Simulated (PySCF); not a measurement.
# C3H3ClN2Si: core binding energies at several levels of theory, part 2 of 4

PySCF 2.14.0. Atoms count from 0. The steps go on from the part before.

## (5) X-ray photoelectron lines: PBE0, X2C

The job: settings as JSON, then the geometry in Å.

```
{"job": {"kind": "xps", "xc": "PBE0"}, "charge": 0, "multiplicity": 1}
N      0.608137     2.856667    -0.808260
C      0.557995     1.710123    -0.646426
Si     0.461047    -0.116587    -0.379592
C      1.695635    -0.537229     0.937522
N      2.434677    -0.838799     1.778509
C     -1.259308    -0.548884     0.229617
Cl    -2.403214    -0.129940    -1.075853
H      0.820341    -0.821134    -1.630760
H     -1.524006     0.021758     1.131476
H     -1.349244    -1.621455     0.455707
```

With the program's defaults for keys left out, this is: delta-SCF UKS PBE0, pcX-2 on the ionised atom, pcseg-1 elsewhere, spin-free X2C.

Log:

```text
ground state, core basis on atom 0 (N), 152 functions
  cycle   1  E = -976.55387318  |g| = 5.06e-01
  cycle   2  E = -976.25529971  |g| = 1.25e+00
  cycle   3  E = -976.62407058  |g| = 9.14e-02
  cycle   4  E = -976.62604936  |g| = 3.98e-02
  cycle   5  E = -976.62640618  |g| = 1.34e-02
  cycle   6  E = -976.62645179  |g| = 2.94e-03
  cycle   7  E = -976.62645307  |g| = 2.17e-03
  cycle   8  E = -976.62645320  |g| = 3.14e-04
  E(ground) = -976.62629390 Eh
hole in N 1s of atom 0
  cycle   1  E = -961.02430273  |g| = 1.85e+00
  cycle   2  E = -956.14042428  |g| = 2.79e+00
  cycle   3  E = -961.10795436  |g| = 9.31e-01
  cycle   4  E = -961.54378982  |g| = 6.55e-01
  cycle   5  E = -961.67899025  |g| = 3.18e-01
  cycle   6  E = -961.70558240  |g| = 1.86e-01
  cycle   7  E = -961.72022573  |g| = 3.99e-02
  cycle   8  E = -961.72105071  |g| = 1.38e-02
  cycle   9  E = -961.72120221  |g| = 4.17e-03
  cycle  10  E = -961.72123581  |g| = 3.03e-03
  cycle  11  E = -961.72125464  |g| = 1.75e-03
  cycle  12  E = -961.72125970  |g| = 9.16e-04
  cycle  13  E = -961.72126100  |g| = 1.67e-04
  E(ion) = -961.72113891 Eh   <S^2> = 0.7930   hole on atom = 1.000   binding energy = 405.590 eV
ground state, core basis on atom 1 (C), 152 functions
  cycle   1  E = -976.61819405  |g| = 7.06e-02
  cycle   2  E = -976.61623230  |g| = 1.03e-01
  cycle   3  E = -976.61826523  |g| = 3.71e-02
  cycle   4  E = -976.61855106  |g| = 8.22e-03
  cycle   5  E = -976.61856690  |g| = 3.78e-04
  E(ground) = -976.61842783 Eh
hole in C 1s of atom 1
  cycle   1  E = -965.34296749  |g| = 1.51e+00
  cycle   2  E = -959.63830232  |g| = 2.68e+00
  cycle   3  E = -961.43925894  |g| = 1.84e+00
  cycle   4  E = -965.55947264  |g| = 8.51e-01
  cycle   5  E = -965.85554201  |g| = 2.19e-01
  cycle   6  E = -965.86434511  |g| = 1.97e-01
  cycle   7  E = -965.88075860  |g| = 6.76e-02
  cycle   8  E = -965.88319374  |g| = 2.43e-02
  cycle   9  E = -965.88363602  |g| = 1.36e-02
  cycle  10  E = -965.88376635  |g| = 4.41e-03
  cycle  11  E = -965.88380438  |g| = 2.65e-03
  cycle  12  E = -965.88383142  |g| = 1.64e-03
  cycle  13  E = -965.88383958  |g| = 5.14e-04
  cycle  14  E = -965.88384095  |g| = 1.39e-04
  E(ion) = -965.88371880 Eh   <S^2> = 0.8015   hole on atom = 1.000   binding energy = 292.106 eV
ground state, core basis on atom 2 (Si), 163 functions
  cycle   1  E = -976.68269506  |g| = 2.10e-01
  cycle   2  E = -976.68263672  |g| = 4.12e-02
  cycle   3  E = -976.68193459  |g| = 6.74e-02
  cycle   4  E = -976.68288823  |g| = 1.71e-02
  cycle   5  E = -976.68294500  |g| = 2.96e-03
  cycle   6  E = -976.68294677  |g| = 9.12e-04
  cycle   7  E = -976.68294743  |g| = 1.79e-04
  E(ground) = -976.68274706 Eh
hole in Si 1s of atom 2
  cycle   1  E = -907.73502000  |g| = 4.39e+00
  cycle   2  E = -907.66675866  |g| = 2.16e+00
  cycle   3  E = -907.57456318  |g| = 1.58e+00
  cycle   4  E = -908.64597826  |g| = 6.20e-01
  cycle   5  E = -908.80011441  |g| = 1.48e-01
  cycle   6  E = -908.81128165  |g| = 2.69e-02
  cycle   7  E = -908.81158378  |g| = 1.29e-02
  cycle   8  E = -908.81166726  |g| = 3.25e-03
  cycle   9  E = -908.81166942  |g| = 2.21e-03
  cycle  10  E = -908.81167193  |g| = 2.84e-04
  E(ion) = -908.81150493 Eh   <S^2> = 0.7518   hole on atom = 1.000   binding energy = 1846.871 eV
hole in Si 2p of atom 2
  cycle   1  E = -972.34887750  |g| = 1.23e+00
  cycle   2  E = -972.02348192  |g| = 1.27e+00
  cycle   3  E = -972.35692829  |g| = 8.42e-01
  cycle   4  E = -972.66815014  |g| = 1.51e-01
  cycle   5  E = -972.67722829  |g| = 4.74e-02
  cycle   6  E = -972.67838607  |g| = 1.34e-02
  cycle   7  E = -972.67847865  |g| = 3.42e-03
  cycle   8  E = -972.67848518  |g| = 6.33e-04
  cycle   9  E = -972.67848659  |g| = 4.02e-04
  E(ion) = -972.67830782 Eh   <S^2> = 0.7528   hole on atom = 1.002   binding energy = 108.966 eV
  2p3/2 = 108.800 eV   2p1/2 = 109.420 eV
ground state, core basis on atom 5 (C), 152 functions
  cycle   1  E = -976.61600614  |g| = 5.98e-02
  cycle   2  E = -976.61596371  |g| = 2.36e-02
  cycle   3  E = -976.61597366  |g| = 2.31e-02
  cycle   4  E = -976.61610418  |g| = 4.12e-03
  cycle   5  E = -976.61610881  |g| = 1.49e-03
  cycle   6  E = -976.61610969  |g| = 1.16e-04
  E(ground) = -976.61610507 Eh
hole in C 1s of atom 5
  cycle   1  E = -965.29589202  |g| = 1.52e+00
  cycle   2  E = -964.54725074  |g| = 1.87e+00
  cycle   3  E = -965.78733429  |g| = 4.16e-01
  cycle   4  E = -965.79387345  |g| = 4.04e-01
  cycle   5  E = -965.86451270  |g| = 9.63e-02
  cycle   6  E = -965.86889500  |g| = 1.07e-02
  cycle   7  E = -965.86897540  |g| = 2.94e-03
  cycle   8  E = -965.86898426  |g| = 2.41e-03
  cycle   9  E = -965.86898750  |g| = 1.89e-03
  cycle  10  E = -965.86898937  |g| = 4.30e-04
  E(ion) = -965.86900826 Eh   <S^2> = 0.7676   hole on atom = 1.000   binding energy = 292.443 eV
ground state, core basis on atom 6 (Cl), 163 functions
  cycle   1  E = -976.80079481  |g| = 3.25e-01
  cycle   2  E = -976.80087529  |g| = 3.96e-02
  cycle   3  E = -976.80079991  |g| = 3.47e-02
  cycle   4  E = -976.80102446  |g| = 1.03e-02
  cycle   5  E = -976.80104527  |g| = 4.44e-03
  cycle   6  E = -976.80105035  |g| = 7.16e-04
  cycle   7  E = -976.80104939  |g| = 1.03e-04
  E(ground) = -976.80072299 Eh
hole in Cl 1s of atom 6
  cycle   1  E = -871.68206772  |g| = 5.51e+00
  cycle   2  E = -871.87693827  |g| = 2.18e+00
  cycle   3  E = -872.35447482  |g| = 1.04e+00
  cycle   4  E = -872.80170696  |g| = 5.19e-01
  cycle   5  E = -872.85808736  |g| = 3.87e-01
  cycle   6  E = -872.92615471  |g| = 4.58e-02
  cycle   7  E = -872.92663546  |g| = 3.37e-02
  cycle   8  E = -872.92710133  |g| = 1.00e-02
  cycle   9  E = -872.92714597  |g| = 1.72e-03
  cycle  10  E = -872.92714754  |g| = 4.64e-04
  E(ion) = -872.92673574 Eh   <S^2> = 0.7513   hole on atom = 1.000   binding energy = 2826.555 eV
hole in Cl 2p of atom 6
  cycle   1  E = -968.73216876  |g| = 1.65e+00
  cycle   2  E = -968.71221372  |g| = 1.22e+00
  cycle   3  E = -969.12625658  |g| = 3.49e-01
  cycle   4  E = -969.15808183  |g| = 2.75e-01
  cycle   5  E = -969.18755725  |g| = 9.70e-02
  cycle   6  E = -969.19198773  |g| = 2.10e-02
  cycle   7  E = -969.19213981  |g| = 1.09e-02
  cycle   8  E = -969.19218940  |g| = 2.92e-03
  cycle   9  E = -969.19219510  |g| = 9.38e-04
  cycle  10  E = -969.19219514  |g| = 3.10e-04
  E(ion) = -969.19181509 Eh   <S^2> = 0.7535   hole on atom = 1.001   binding energy = 207.049 eV
  2p3/2 = 206.327 eV   2p1/2 = 207.982 eV
```

Run time: 56 s. Hardware: 1 thread of Arm Neoverse V2, shared host; peak memory 0.7 GiB.

The holes in one table. −ε is the ground-state orbital energy:

```
       hole  stands for                  environment  ΔSCF (eV; 2p as the shell's mean)  −ε (eV)   ⟨S²⟩
  N1s on N0      N0, N4             nitrile nitrogen                             405.59    392.7  0.793
  C1s on C1      C1, C3               nitrile carbon                             292.11    279.8  0.802
Si1s on Si2         Si2     silicon bonded to 3 C, H                            1846.87   1809.1  0.752
Si2p on Si2         Si2     silicon bonded to 3 C, H                             109.01    102.0  0.753
  C1s on C5          C5  sp3 CH2 bonded to Cl and Si                             292.44    281.1  0.768
Cl1s on Cl6         Cl6         chlorine bonded to C                            2826.56   2777.9  0.751
Cl2p on Cl6         Cl6         chlorine bonded to C                             206.88    198.3  0.753
```

Each hole run stands for the others of its class of like atoms.

With the spin-orbit splitting: Si2 2p3/2 108.80, 2p1/2 109.42 eV; Cl6 2p3/2 206.33, 2p1/2 207.98 eV. The table gives each 2p level as the mean over the whole 2p shell (two parts 2p3/2, one part 2p1/2), which differs a little from the single hole in the log.

## (6) X-ray photoelectron lines: PBE, X2C

Settings changed since step 5:

```diff
@@ -1,2 +1,2 @@
-{"job": {"kind": "xps", "xc": "PBE0"}, "charge": 0, "multiplicity": 1}
+{"job": {"kind": "xps", "xc": "PBE"}, "charge": 0, "multiplicity": 1}
 N      0.608137     2.856667    -0.808260
```

Method: delta-SCF UKS PBE, pcX-2 on the ionised atom, pcseg-1 elsewhere, spin-free X2C.

Log:

```text
ground state, core basis on atom 0 (N), 152 functions
  cycle   1  E = -976.50336028  |g| = 4.99e-01
  cycle   2  E = -976.00963947  |g| = 1.50e+00
  cycle   3  E = -976.55247926  |g| = 2.81e-01
  cycle   4  E = -976.57102319  |g| = 3.76e-02
  cycle   5  E = -976.57123500  |g| = 2.65e-02
  cycle   6  E = -976.57136877  |g| = 1.35e-02
  cycle   7  E = -976.57140726  |g| = 3.63e-03
  cycle   8  E = -976.57140979  |g| = 8.29e-04
  cycle   9  E = -976.57141068  |g| = 2.14e-04
  E(ground) = -976.57114379 Eh
hole in N 1s of atom 0
  cycle   1  E = -960.98708965  |g| = 1.86e+00
  cycle   2  E = -955.32790426  |g| = 3.01e+00
  cycle   3  E = -957.70098249  |g| = 1.77e+00
  cycle   4  E = -961.40967554  |g| = 7.03e-01
  cycle   5  E = -957.69456960  |g| = 2.04e+00
  cycle   6  E = -961.60621818  |g| = 3.97e-01
  cycle   7  E = -961.68270888  |g| = 6.63e-02
  cycle   8  E = -961.68314996  |g| = 6.79e-02
  cycle   9  E = -961.68478992  |g| = 3.79e-02
  cycle  10  E = -961.68540714  |g| = 1.36e-02
  cycle  11  E = -961.68548499  |g| = 4.05e-03
  cycle  12  E = -961.68549362  |g| = 1.18e-03
  cycle  13  E = -961.68549540  |g| = 6.05e-04
  cycle  14  E = -961.68549626  |g| = 1.55e-04
  E(ion) = -961.68527783 Eh   <S^2> = 0.7777   hole on atom = 1.000   binding energy = 405.065 eV
ground state, core basis on atom 1 (C), 152 functions
  cycle   1  E = -976.56274222  |g| = 8.80e-02
  cycle   2  E = -976.55528978  |g| = 1.91e-01
  cycle   3  E = -976.56250658  |g| = 6.05e-02
  cycle   4  E = -976.56320272  |g| = 2.33e-02
  cycle   5  E = -976.56332418  |g| = 3.00e-03
  cycle   6  E = -976.56332427  |g| = 4.87e-04
  E(ground) = -976.56308395 Eh
hole in C 1s of atom 1
  cycle   1  E = -965.30356871  |g| = 1.52e+00
  cycle   2  E = -958.75510232  |g| = 2.94e+00
  cycle   3  E = -960.93357450  |g| = 1.97e+00
  cycle   4  E = -965.29296916  |g| = 1.12e+00
  cycle   5  E = -961.09434751  |g| = 2.06e+00
  cycle   6  E = -965.81266049  |g| = 2.77e-01
  cycle   7  E = -962.67824605  |g| = 2.05e+00
  cycle   8  E = -962.36919341  |g| = 2.06e+00
  cycle   9  E = -962.84643319  |g| = 1.99e+00
  cycle  10  E = -962.94350961  |g| = 1.96e+00
  cycle  11  E = -963.59454274  |g| = 1.78e+00
  cycle  12  E = -964.68313653  |g| = 1.14e+00
  cycle  13  E = -964.52676653  |g| = 1.27e+00
  cycle  14  E = -965.83724973  |g| = 1.47e-01
  cycle  15  E = -965.81795576  |g| = 2.63e-01
  cycle  16  E = -965.84805255  |g| = 3.76e-02
  cycle  17  E = -965.84849833  |g| = 1.77e-02
  cycle  18  E = -965.84865562  |g| = 3.47e-03
  cycle  19  E = -965.84866155  |g| = 1.42e-03
  cycle  20  E = -965.84866376  |g| = 4.49e-04
  E(ion) = -965.84845442 Eh   <S^2> = 0.7770   hole on atom = 1.000   binding energy = 291.560 eV
ground state, core basis on atom 2 (Si), 163 functions
  cycle   1  E = -976.62849967  |g| = 2.69e-01
  cycle   2  E = -976.62763274  |g| = 7.95e-02
  cycle   3  E = -976.61905708  |g| = 2.07e-01
  cycle   4  E = -976.62861838  |g| = 3.58e-02
  cycle   5  E = -976.62883135  |g| = 1.30e-02
  cycle   6  E = -976.62886756  |g| = 3.67e-03
  cycle   7  E = -976.62886817  |g| = 8.15e-04
  cycle   8  E = -976.62886775  |g| = 1.93e-04
  E(ground) = -976.62855812 Eh
hole in Si 1s of atom 2
  cycle   1  E = -907.71999550  |g| = 4.42e+00
  cycle   2  E = -905.35837355  |g| = 3.28e+00
  cycle   3  E = -904.69152821  |g| = 2.68e+00
  cycle   4  E = -908.22670719  |g| = 1.13e+00
  cycle   5  E = -908.63355774  |g| = 5.69e-01
  cycle   6  E = -908.79123805  |g| = 1.68e-01
  cycle   7  E = -908.80155744  |g| = 1.04e-01
  cycle   8  E = -908.80452224  |g| = 7.00e-02
  cycle   9  E = -908.80672026  |g| = 1.37e-02
  cycle  10  E = -908.80680832  |g| = 3.54e-03
  cycle  11  E = -908.80681286  |g| = 1.32e-03
  cycle  12  E = -908.80681353  |g| = 4.72e-04
  E(ion) = -908.80654921 Eh   <S^2> = 0.7514   hole on atom = 1.000   binding energy = 1845.531 eV
hole in Si 2p of atom 2
  cycle   1  E = -972.30994518  |g| = 1.24e+00
  cycle   2  E = -970.76963508  |g| = 2.09e+00
  cycle   3  E = -971.81158058  |g| = 1.33e+00
  cycle   4  E = -972.57859400  |g| = 3.83e-01
  cycle   5  E = -972.62989044  |g| = 1.51e-01
  cycle   6  E = -972.64126006  |g| = 6.31e-02
  cycle   7  E = -972.64301808  |g| = 2.82e-02
  cycle   8  E = -972.64329299  |g| = 1.47e-02
  cycle   9  E = -972.64339060  |g| = 3.33e-03
  cycle  10  E = -972.64339597  |g| = 7.38e-04
  cycle  11  E = -972.64339557  |g| = 2.02e-04
  E(ion) = -972.64311451 Eh   <S^2> = 0.7518   hole on atom = 1.002   binding energy = 108.449 eV
  2p3/2 = 108.285 eV   2p1/2 = 108.912 eV
ground state, core basis on atom 5 (C), 152 functions
  cycle   1  E = -976.56032926  |g| = 7.48e-02
  cycle   2  E = -976.56003461  |g| = 4.18e-02
  cycle   3  E = -976.55986006  |g| = 5.02e-02
  cycle   4  E = -976.56040629  |g| = 1.88e-02
  cycle   5  E = -976.56048699  |g| = 4.18e-03
  cycle   6  E = -976.56049167  |g| = 5.68e-04
  cycle   7  E = -976.56049343  |g| = 4.69e-04
  E(ground) = -976.56043375 Eh
hole in C 1s of atom 5
  cycle   1  E = -965.25641846  |g| = 1.53e+00
  cycle   2  E = -961.61576073  |g| = 2.78e+00
  cycle   3  E = -962.93702673  |g| = 2.11e+00
  cycle   4  E = -965.75630043  |g| = 3.83e-01
  cycle   5  E = -965.70621533  |g| = 4.95e-01
  cycle   6  E = -965.81107502  |g| = 2.11e-01
  cycle   7  E = -965.83015532  |g| = 3.95e-02
  cycle   8  E = -965.83002644  |g| = 4.37e-02
  cycle   9  E = -965.83089410  |g| = 4.40e-03
  cycle  10  E = -965.83090388  |g| = 9.13e-04
  cycle  11  E = -965.83090523  |g| = 4.66e-04
  E(ion) = -965.83088367 Eh   <S^2> = 0.7638   hole on atom = 1.000   binding energy = 291.966 eV
ground state, core basis on atom 6 (Cl), 163 functions
  cycle   1  E = -976.74743277  |g| = 4.15e-01
  cycle   2  E = -976.74739715  |g| = 5.96e-02
  cycle   3  E = -976.74648441  |g| = 7.81e-02
  cycle   4  E = -976.74733220  |g| = 4.54e-02
  cycle   5  E = -976.74774416  |g| = 1.38e-02
  cycle   6  E = -976.74779216  |g| = 3.08e-03
  cycle   7  E = -976.74779191  |g| = 1.73e-03
  cycle   8  E = -976.74779239  |g| = 1.89e-04
  E(ground) = -976.74733521 Eh
hole in Cl 1s of atom 6
  cycle   1  E = -871.67447635  |g| = 5.56e+00
  cycle   2  E = -869.92992964  |g| = 2.79e+00
  cycle   3  E = -854.99882976  |g| = 4.29e+00
  cycle   4  E = -871.99465700  |g| = 1.35e+00
  cycle   5  E = -872.03828620  |g| = 1.37e+00
  cycle   6  E = -872.86717230  |g| = 3.44e-01
  cycle   7  E = -872.87046148  |g| = 3.48e-01
  cycle   8  E = -872.91789084  |g| = 1.51e-01
  cycle   9  E = -872.92750569  |g| = 5.05e-02
  cycle  10  E = -872.92872559  |g| = 6.20e-03
  cycle  11  E = -872.92874442  |g| = 2.32e-03
  cycle  12  E = -872.92874544  |g| = 1.12e-03
  cycle  13  E = -872.92874650  |g| = 2.62e-04
  E(ion) = -872.92818261 Eh   <S^2> = 0.7510   hole on atom = 1.000   binding energy = 2825.063 eV
hole in Cl 2p of atom 6
  cycle   1  E = -968.69127609  |g| = 1.67e+00
  cycle   2  E = -966.52834236  |g| = 1.99e+00
  cycle   3  E = -966.54364303  |g| = 2.00e+00
  cycle   4  E = -968.99895706  |g| = 5.24e-01
  cycle   5  E = -969.08129048  |g| = 3.75e-01
  cycle   6  E = -969.13010555  |g| = 2.23e-01
  cycle   7  E = -969.14418114  |g| = 1.50e-01
  cycle   8  E = -969.15285449  |g| = 5.98e-02
  cycle   9  E = -969.15458002  |g| = 6.01e-03
  cycle  10  E = -969.15460138  |g| = 2.31e-03
  cycle  11  E = -969.15460345  |g| = 5.55e-04
  cycle  12  E = -969.15460389  |g| = 1.31e-04
  E(ion) = -969.15408116 Eh   <S^2> = 0.7520   hole on atom = 1.001   binding energy = 206.623 eV
  2p3/2 = 205.851 eV   2p1/2 = 207.527 eV
```

Wall time 25 s (1 thread of Arm Neoverse V2, shared host); peak memory 0.55 GiB.

The holes in one table. −ε is the ground-state orbital energy:

```
       hole  stands for                  environment  ΔSCF (eV; 2p as the shell's mean)  −ε (eV)   ⟨S²⟩
  N1s on N0      N0, N4             nitrile nitrogen                             405.07    381.6  0.778
  C1s on C1      C1, C3               nitrile carbon                             291.56    270.5  0.777
Si1s on Si2         Si2     silicon bonded to 3 C, H                            1845.53   1785.8  0.751
Si2p on Si2         Si2     silicon bonded to 3 C, H                             108.49     96.3  0.752
  C1s on C5          C5  sp3 CH2 bonded to Cl and Si                             291.97    271.7  0.764
Cl1s on Cl6         Cl6         chlorine bonded to C                            2825.06   2749.3  0.751
Cl2p on Cl6         Cl6         chlorine bonded to C                             206.41    191.0  0.752
```

Each hole run stands for the others of its class of like atoms.

With the spin-orbit splitting: Si2 2p3/2 108.29, 2p1/2 108.91 eV; Cl6 2p3/2 205.85, 2p1/2 207.53 eV. The table gives each 2p level as the mean over the whole 2p shell (two parts 2p3/2, one part 2p1/2), which differs a little from the single hole in the log.

(Continued in part 3 of 4.)
